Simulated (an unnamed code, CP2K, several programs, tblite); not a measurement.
Energy against volume for an ordered 4-atom cell of CuScSe2 on the rocksalt lattice (R-3m), at fixed shape and fractional coordinates, computed by several methods (PBE and r2SCAN, where shown, with plane waves in the unnamed code); the cell shown is that of r2SCAN. With free coordinates or axes held, a curve is too stiff, and on another method's shape its minimum isn't the method's own volume. Space group R-3m (No. 166), trigonal; a = 3.851 Å, c = 18.282 Å in the conventional setting, 19.57 Å³ an atom. Cu is surrounded by 6 Se at 2.67 Å; Sc is surrounded by 6 Se at 2.72 Å; Se is surrounded by 3 Cu at 2.67 Å and 3 Sc at 2.72 Å. Computed, not measured; no magnetism was allowed, and whether the structure is a known phase isn't checked. Energies count from each curve's lowest point; fits are third-order Birch-Murnaghan.

```
CELL_PARAMETERS angstrom
1.92546 1.11167 6.09396
-1.92546 1.11167 6.09396
0.00000 -2.22333 6.09396
ATOMIC_POSITIONS crystal
Cu 0.00000 0.00000 0.00000
Sc 0.50000 0.50000 0.50000
Se 0.25215 0.25215 0.25215
Se 0.74785 0.74785 0.74785
```

light PBE (260 eV and a coarse mesh), on the shape of the cell shown:
```csv
V (Å³/atom),E (meV/atom)
18.001,57.66
18.783,33.73
19.566,8.62
20.349,0.00
21.131,17.08
21.914,39.32
```
The points scatter about the fit by more than 0.3 meV an atom, since at so low a cutoff the number of plane waves jumps with the volume, so no fit is quoted.

**Question.** GFN1-xTB (tblite), on the shape of the cell shown, as a cluster of 108 atoms at the zone centre, gives
```csv
V (Å³/atom),E (meV/atom)
17.218,32.38
18.392,0.00
19.566,2.33
20.740,31.11
21.914,80.26
```
This method gives a far smaller gap than DFT, or none.
What equilibrium volume and bulk modulus follow?

**Answer.** V₀ = 18.88 Å³ an atom and B₀ = 68 GPa.

**Question.** PBE/DZVP (CP2K), on the shape of the cell shown, gives
```csv
V (Å³/atom),E (meV/atom)
17.218,117.81
18.392,33.19
19.566,0.00
20.740,4.07
21.914,35.39
```
What equilibrium volume and bulk modulus follow?

**Answer.** V₀ = 19.99 Å³ an atom and B₀ = 77 GPa.

**Question.** r2SCAN, on the shape of its own relaxed cell, gives

| V (Å³/atom) | E (meV/atom) |
| --- | --- |
| 18.392 | 20.87 |
| 18.979 | 4.98 |
| 19.566 | 0.00 |
| 20.153 | 4.30 |
| 20.740 | 16.52 |

What equilibrium volume and bulk modulus follow?

**Answer.** V₀ = 19.57 Å³ an atom and B₀ = 84 GPa.

PBE/SZV (CP2K), on the shape of the cell shown:
```tsv
V (Å³/atom)	E (meV/atom)
17.218	187.75
18.392	71.00
19.566	13.87
20.740	0.00
21.914	17.74
```
V₀ = 20.61 Å³ an atom and B₀ = 78 GPa.

The runs are scalar-relativistic, without spin-orbit coupling.

Wall time of the runs, where recorded: PBE single point in the unnamed code (6 runs, 4 atoms), 0.95 to 1.4 s each on 2 threads; r2SCAN single point in the unnamed code (5 runs, 4 atoms), 8.4 to 10 s each on 2 threads. They ran on Arm Neoverse V1. The hosts were shared with other jobs. The unnamed code was a development build.
